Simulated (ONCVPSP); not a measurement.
**Pseudopotential generation for titanium: ONCV, PBE**

Aim: build the potential from the settings below, then test how well it stands in for the atom: other configurations, scattering, ghost states and the plane-wave cutoff that it needs.

Method: ONCVPSP 4.0.1.1 (patched build), PBE, scalar-relativistic.

### Step 1. Starting point

Typed settings, in words:

```json
{
  "element": "titanium (Ti, Z = 22)",
  "type": "optimised norm-conserving Vanderbilt (ONCV)",
  "frozen core": "[Ne]",
  "valence charge": "12",
  "reference configuration": "3s2 3p6 3d2 4s1.5 4p0.5",
  "partial waves": "3s+4s: rc 1.70 bohr, ncon 4, nbas 8, qcut 8.6 1/bohr, 2 projectors; 3p+4p: rc 1.65 bohr, ncon 4, nbas 7, qcut 7.5 1/bohr, 2 projectors; 3d: rc 1.30 bohr, ncon 4, nbas 8, qcut 7.1 1/bohr, 2 projectors, debl 2.5 Ha",
  "local potential": "polynomial inside 1.15 bohr (lpopt 5, dvloc0 0 Ha)",
  "core correction": "not asked for"
}
```

The nodes and maxima of the atom's own shells, from an earlier all-electron run, set the scale for the radii.

All-electron outer shells of the reference configuration (PBE, scalar-relativistic, ld1.x):

| shell | level (eV) | outermost node (bohr) | outermost maximum (bohr) |
| --- | --- | --- | --- |
| 2s | -537.60 | 0.09 | 0.27 |
| 2p | -444.93 | – | 0.22 |
| 3s | -63.32 | 0.40 | 0.87 |
| 3p | -39.55 | 0.37 | 0.90 |
| 3d | -4.89 | – | 0.98 |
| 4s | -4.86 | 1.24 | 2.88 |
| 4p | -1.79 | 1.38 | 3.75 |

### Step 2. The generation run

Contents of Ti.dat:

```
# ATOM AND REFERENCE CONFIGURATION
# atsym  z   nc   nv     iexc    psfile
  Ti 22.00    3    5        4      upf
#
#   n    l    f
    1    0    2.00
    2    0    2.00
    2    1    6.00
    3    0    2.00
    3    1    6.00
    3    2    2.00
    4    0    1.50
    4    1    0.50
#
# PSEUDOPOTENTIAL AND OPTIMIZATION
# lmax
    2
#
#   l,   rc,      ep,       ncon, nbas, qcut
    0    1.70    0.00    4    8    8.60
    1    1.65    0.00    4    7    7.50
    2    1.30    0.00    4    8    7.10
#
# LOCAL POTENTIAL
# lloc, lpopt,  rc(5),   dvloc0
    4    5    1.15    0.00
#
# VANDERBILT-KLEINMAN-BYLANDER PROJECTORs
# l, nproj, debl
    0    2    1.60
    1    2    1.60
    2    2    2.50
#
# MODEL CORE CHARGE
# icmod, fcfact, rcfact
    0    0.00    0.00
#
# LOG DERIVATIVE ANALYSIS
# epsh1, epsh2, depsh
   -4.00    5.00    0.02
#
# OUTPUT GRID
# rlmax, drl
    6.00    0.01
#
# TEST CONFIGURATIONS
# ncnf
    4
# nvcnf
#   n    l    f
    5
    3    0    2.00
    3    1    6.00
    3    2    2.00
    4    0    2.00
    4    1    0.00
#
    5
    3    0    2.00
    3    1    6.00
    3    2    2.00
    4    0    1.00
    4    1    0.00
#
    5
    3    0    2.00
    3    1    6.00
    3    2    2.00
    4    0    0.00
    4    1    0.00
#
    5
    3    0    2.00
    3    1    6.00
    3    2    2.50
    4    0    1.50
    4    1    0.00
#
```

On the command line:

```sh
$ oncvpsp.x < Ti.dat > Ti.out
```

The output, Ti.out (without the consistency checks and plot data):

```text
ONCVPSP  (Optimized Norm-Conservinng Vanderbilt PSeudopotential)
scalar-relativistic version 4.0.1.1, modified

#   n    l    f        energy (Ha)
    1    0    2.00    -1.7895377E+02
    2    0    2.00    -1.9756557E+01
    2    1    6.00    -1.6350779E+01
    3    0    2.00    -2.3269792E+00
    3    1    6.00    -1.4533423E+00
    3    2    2.00    -1.7974990E-01
    4    0    1.50    -1.7878186E-01
    4    1    0.50    -6.5692132E-02

Reference configufation results
  iterations    24
  all-electron total energy (Ha)   -8.53508612D+02

Begin loop to  construct optimized pseudo wave functions
and semi-local pseudopoentials for all angular momenta

Calculating optimized projector #   1

 for l=   0

    Fraction of norm inside rc  0.950841
    Optimizing pswf for qcut=   8.60 a_B^-1,  ecut=  36.97 Ha
    Residual kinetic energy error=  2.40D-08 Ha

    Energy error per electron        Cutoff
         Ha          eV             Ha
         0.01000     0.27211       13.93
         0.00100     0.02721       20.46
         0.00010     0.00272       25.24
         0.00001     0.00027       29.19

Calculating optimized projector #   2

 for l=   0

    Fraction of norm inside rc  0.050535
    Optimizing pswf for qcut=   8.60 a_B^-1,  ecut=  36.97 Ha
    Residual kinetic energy error=  2.56D-08 Ha

    Energy error per electron        Cutoff
         Ha          eV             Ha
         0.01000     0.27211        4.82
         0.00100     0.02721       17.16
         0.00010     0.00272       23.65
         0.00001     0.00027       28.63

Calculating optimized projector #   1

 for l=   1

    Fraction of norm inside rc  0.895885
    Optimizing pswf for qcut=   7.50 a_B^-1,  ecut=  28.10 Ha
    Residual kinetic energy error=  3.19D-06 Ha

    Energy error per electron        Cutoff
         Ha          eV             Ha
         0.01000     0.27211       15.22
         0.00100     0.02721       19.67
         0.00010     0.00272       23.32
         0.00001     0.00027       26.56

Calculating optimized projector #   2

 for l=   1

    Fraction of norm inside rc  0.021470
    Optimizing pswf for qcut=   7.50 a_B^-1,  ecut=  28.10 Ha
    Residual kinetic energy error=  2.14D-07 Ha

    Energy error per electron        Cutoff
         Ha          eV             Ha
         0.01000     0.27211        8.98
         0.00100     0.02721       14.42
         0.00010     0.00272       19.18
         0.00001     0.00027       23.00

   Wellstate for l =  2  n =  5
     eigenvalue =   2.3203
     asymptotic potential =   2.8203
     half-point radius =  3.3243

Calculating optimized projector #   1

 for l=   2

    Fraction of norm inside rc  0.470575
    Optimizing pswf for qcut=   7.09 a_B^-1,  ecut=  25.11 Ha
    Residual kinetic energy error=  2.37D-02 Ha

    Energy error per electron        Cutoff
         Ha          eV             Ha
         0.01000     0.27211       38.93
         0.00100     0.02721      127.00
         0.00010     0.00272      147.86
         0.00001     0.00027      218.57

Calculating optimized projector #   2

 for l=   2

    Fraction of norm inside rc  0.088057
    Optimizing pswf for qcut=   7.09 a_B^-1,  ecut=  25.11 Ha
    Residual kinetic energy error=  3.81D-02 Ha

    Energy error per electron        Cutoff
         Ha          eV             Ha
         0.01000     0.27211       30.25
         0.00100     0.02721       59.98
         0.00010     0.00272      136.29
         0.00001     0.00027      160.66

Construct Vanderbilt / Kleinmman-Bylander projectors

B matrix Hermiticity error, ll=   0
   1   2    1.3659E-04

  Orthonormal projector coefficients  8.8859E+00  1.4668E+00

B matrix Hermiticity error, ll=   1
   1   2    5.7129E-05

  Orthonormal projector coefficients  2.9617E+00  3.7759E-01

B matrix Hermiticity error, ll=   2
   1   2   -1.6603E-04

  Orthonormal projector coefficients -1.0678E+01 -4.2326E+00

Pseudoatom total energy  -58.082855

Diagnostic tests using Vanderbilt-Kleinman-Bylander pseudopotentials
  1 or more projectors used as specified by nproj input data

   l    rcore       rmatch      e in        delta e   norm test  slope test

   0   1.7098465   1.7617612  -2.3269792   0.0000016   1.0001158   1.0001070
   0   1.7098465   1.7617612  -0.1787819   0.0000021   1.0000253   1.0000204

   1   1.6594617   1.7098465  -1.4533423   0.0000000   1.0000923   1.0000999
   1   1.6594617   1.7098465  -0.0656921   0.0000018   1.0000433   1.0000353

   2   1.3063153   1.3459778  -0.1797499   0.0000044   1.0000554   1.0000505
   2   1.3063153   1.3459778   2.3202501   0.0000135   1.0002398   1.0002398

 Testing for bound ghosts
   n   l    E NL Schr. Eq   E Basis Diag.   E Cutoff

   1   0       -2.326978       -2.326977     90.37
   2   0       -0.178780       -0.110728     90.37

   2   1       -1.453342       -1.453326     81.15
   3   1       -0.065690        0.093811     81.15

   3   2       -0.179746       -0.156661    201.45

 Testing for highly-localized positive-energy ghosts
       l    <radius>/rc     E Basis Diag.   E Cutoff

Test configuration 0

   n   l     f        eae           eps        diff
   1   0  2.0000 -178.95377345
   2   0  2.0000  -19.75655731
   2   1  6.0000  -16.35077880
   3   0  2.0000   -2.32697922   -2.32697759    1.62D-06
   3   1  6.0000   -1.45334233   -1.45334231    1.94D-08
   3   2  2.0000   -0.17974990   -0.17974553    4.37D-06
   4   0  1.5000   -0.17878186   -0.17877971    2.15D-06
   4   1  0.5000   -0.06569213   -0.06569035    1.78D-06

    Total energies and differences
      AE_ref= -8.53508612D+02  AE_tst= -8.53508612D+02  dif=  0.00D+00
      PS_ref= -5.80828546D+01  PS_tst= -5.80828546D+01  dif=  1.07D-13
      PSP excitation error= -1.07D-13

Test configuration 1

   n   l     f        eae           eps        diff
   1   0  2.0000 -178.92814636
   2   0  2.0000  -19.73206107
   2   1  6.0000  -16.32622220
   3   0  2.0000   -2.30174004   -2.30168035    5.97D-05
   3   1  6.0000   -1.42810959   -1.42803665    7.29D-05
   3   2  2.0000   -0.15651097   -0.15646969    4.13D-05
   4   0  2.0000   -0.16415853   -0.16416122   -2.70D-06

    Total energies and differences
      AE_ref= -8.53508612D+02  AE_tst= -8.53564434D+02  dif= -5.58D-02
      PS_ref= -5.80828546D+01  PS_tst= -5.81386810D+01  dif= -5.58D-02
      PSP excitation error=  4.89D-06

Test configuration 2

   n   l     f        eae           eps        diff
   1   0  2.0000 -179.19977875
   2   0  2.0000  -19.99822907
   2   1  6.0000  -16.59286259
   3   0  2.0000   -2.56945398   -2.56960067   -1.47D-04
   3   1  6.0000   -1.69605428   -1.69614293   -8.87D-05
   3   2  2.0000   -0.41776036   -0.41784531   -8.49D-05
   4   0  1.0000   -0.38038938   -0.38037840    1.10D-05

    Total energies and differences
      AE_ref= -8.53508612D+02  AE_tst= -8.53294436D+02  dif=  2.14D-01
      PS_ref= -5.80828546D+01  PS_tst= -5.78686662D+01  dif=  2.14D-01
      PSP excitation error= -1.16D-05

Test configuration 3

   n   l     f        eae           eps        diff
   1   0  2.0000 -179.52514372
   2   0  2.0000  -20.31618171
   2   1  6.0000  -16.91144416
   3   0  2.0000   -2.88664728   -2.88719885   -5.52D-04
   3   1  6.0000   -2.01257144   -2.01297052   -3.99D-04
   3   2  2.0000   -0.72322626   -0.72352437   -2.98D-04

    Total energies and differences
      AE_ref= -8.53508612D+02  AE_tst= -8.52795674D+02  dif=  7.13D-01
      PS_ref= -5.80828546D+01  PS_tst= -5.73698851D+01  dif=  7.13D-01
      PSP excitation error= -3.12D-05

Test configuration 4

   n   l     f        eae           eps        diff
   1   0  2.0000 -178.86014353
   2   0  2.0000  -19.65206589
   2   1  6.0000  -16.24732936
   3   0  2.0000   -2.23206250   -2.23202543    3.71D-05
   3   1  6.0000   -1.36169673   -1.36168086    1.59D-05
   3   2  2.5000   -0.10607915   -0.10622007   -1.41D-04
   4   0  1.5000   -0.14855157   -0.14848166    6.99D-05

    Total energies and differences
      AE_ref= -8.53508612D+02  AE_tst= -8.53551469D+02  dif= -4.29D-02
      PS_ref= -5.80828546D+01  PS_tst= -5.81257470D+01  dif= -4.29D-02
      PSP excitation error=  3.56D-05
```

Run time: 5.6 s. Hardware: 1 thread of Neoverse-N1, shared host.

Partial waves on a coarse radial grid (AE all-electron, PS pseudo):

```tsv
r (bohr)	3d AE	3d PS
0.085	0.0214	0.0025
0.170	0.1026	0.0207
0.255	0.2204	0.0711
0.340	0.3460	0.1623
0.425	0.4619	0.2867
0.510	0.5600	0.4254
0.595	0.6383	0.5628
0.680	0.6971	0.6901
0.765	0.7374	0.7943
0.850	0.7616	0.8559
0.935	0.7726	0.8627
1.020	0.7730	0.8288
1.105	0.7653	0.7855
1.190	0.7516	0.7545
1.275	0.7335	0.7334
1.360	0.7123	0.7122
1.445	0.6890	0.6890
1.530	0.6645	0.6644
1.615	0.6393	0.6392
1.700	0.6139	0.6139
1.785	0.5887	0.5886
1.870	0.5638	0.5638
1.955	0.5395	0.5395
2.040	0.5159	0.5159
2.125	0.4931	0.4931
2.210	0.4712	0.4712
```

### Step 3. The configuration tests of the same run

Energies count from the reference configuration 3s2 3p6 3d2 4s1.5 4p0.5; the error is all-electron less pseudo.

| valence configuration | charge | ΔE all-electron (eV) | error AE − PS (meV) |
| --- | --- | --- | --- |
| 3s2 3p6 3d2 4s2 4p0 | 0 | -1.519 | +0.1 |
| 3s2 3p6 3d2 4s1 4p0 | +1 | 5.828 | -0.3 |
| 3s2 3p6 3d2 4s0 4p0 | +2 | 19.400 | -0.8 |
| 3s2 3p6 3d2.5 4s1.5 4p0 | 0 | -1.166 | +1.0 |

### Step 4. Does it scatter like the atom?

Taken from the files of the generation run. The phase is arctan(r·R′/R) of the radial function R, unwrapped, with energies in Ha. A pole is an energy at which the radial function vanishes at the test radius. The pseudo phase is shifted by a multiple of π to meet the all-electron one at the reference energy. Levels narrower than the energy grid can be missing from the poles. The last column is the largest difference on the grid between −0.5 and +0.5 Ha.

```tsv
channel	radius (bohr)	reference (Ha)	poles AE	poles PS	window around the reference with phases within 0.05 rad (Ha)	largest difference near zero (rad)
s	1.73	-0.18	-1.99	-1.99	the whole range	0.000
p	1.68	-0.07	-0.93	-0.93	the whole range	0.000
d	1.32	-0.18	1.52	1.52	the whole range	0.000
```

Phases (rad) along the scan:

```tsv
E (Ha)	s AE	s PS	d AE	d PS
-3.98	1.189	1.189	1.172	1.172
-3.50	1.076	1.076	1.127	1.127
-3.02	0.719	0.719	1.065	1.065
-2.54	-0.912	-0.912	0.975	0.975
-2.06	-1.537	-1.537	0.833	0.833
-1.58	-1.710	-1.710	0.584	0.584
-1.10	-1.820	-1.820	0.122	0.122
-0.62	-1.931	-1.931	-0.520	-0.520
-0.14	-2.087	-2.087	-1.000	-1.000
0.34	-2.364	-2.364	-1.266	-1.266
0.82	-2.924	-2.925	-1.423	-1.423
1.30	-3.675	-3.676	-1.530	-1.530
1.78	-4.124	-4.125	-1.614	-1.614
2.26	-4.341	-4.343	-1.690	-1.690
2.74	-4.461	-4.463	-1.768	-1.768
3.22	-4.537	-4.539	-1.861	-1.861
3.70	-4.590	-4.593	-1.985	-1.985
4.18	-4.631	-4.634	-2.180	-2.180
4.66	-4.664	-4.669	-2.527	-2.526
```

### Step 5. Convergence and ghost test

From the same output: the cutoffs (Ha) at which the residual kinetic energy of the hardest occupied pseudo-wave falls to 1 and 0.1 mHa per electron are 127 Ha and 148 Ha.

The program's own ghost test: no bound ghost flagged; no localised positive-energy state flagged.

Cutoff (Ha) at which the first wave of each channel reaches a given error (Ha per electron):

```tsv
error	s	p	d
1.0e-02	13.9	15.2	38.9
3.2e-03	17.5	17.5	88.4
1.0e-03	20.5	19.7	127.0
3.2e-04	23.0	21.5	137.7
1.0e-04	25.2	23.3	147.9
3.2e-05	27.3	25.1	179.9
1.0e-05	29.2	26.6	218.6
```

### Step 6. Results

```
                                                quantity                                  value
  cutoffs for 1 and 0.1 mHa per electron, occupied waves                      127 Ha and 148 Ha
                                            bound ghosts                             none found
                                          GHOST(+) flags                     none at low energy
                            largest test error (AE − PS)  +1.0 meV, for 3s2 3p6 3d2.5 4s1.5 4p0
largest phase difference near zero energy, channels read                              0.000 rad
```

**Reading.** The worst unpolarised test, 3s2 3p6 3d2.5 4s1.5 4p0, is off by 1.0 meV on 1.2 eV; by total energies transferability rates as very good. The potential is very hard: the looser tolerance needs 127 Ha. At the looser tolerance the 3d wave is the slowest; 3s needs 20 Ha. No bound ghost shows below the valence levels. Near zero energy the phases of the channels with partial waves agree within 0.001 rad. All of this concerns the isolated atom, not yet a solid.
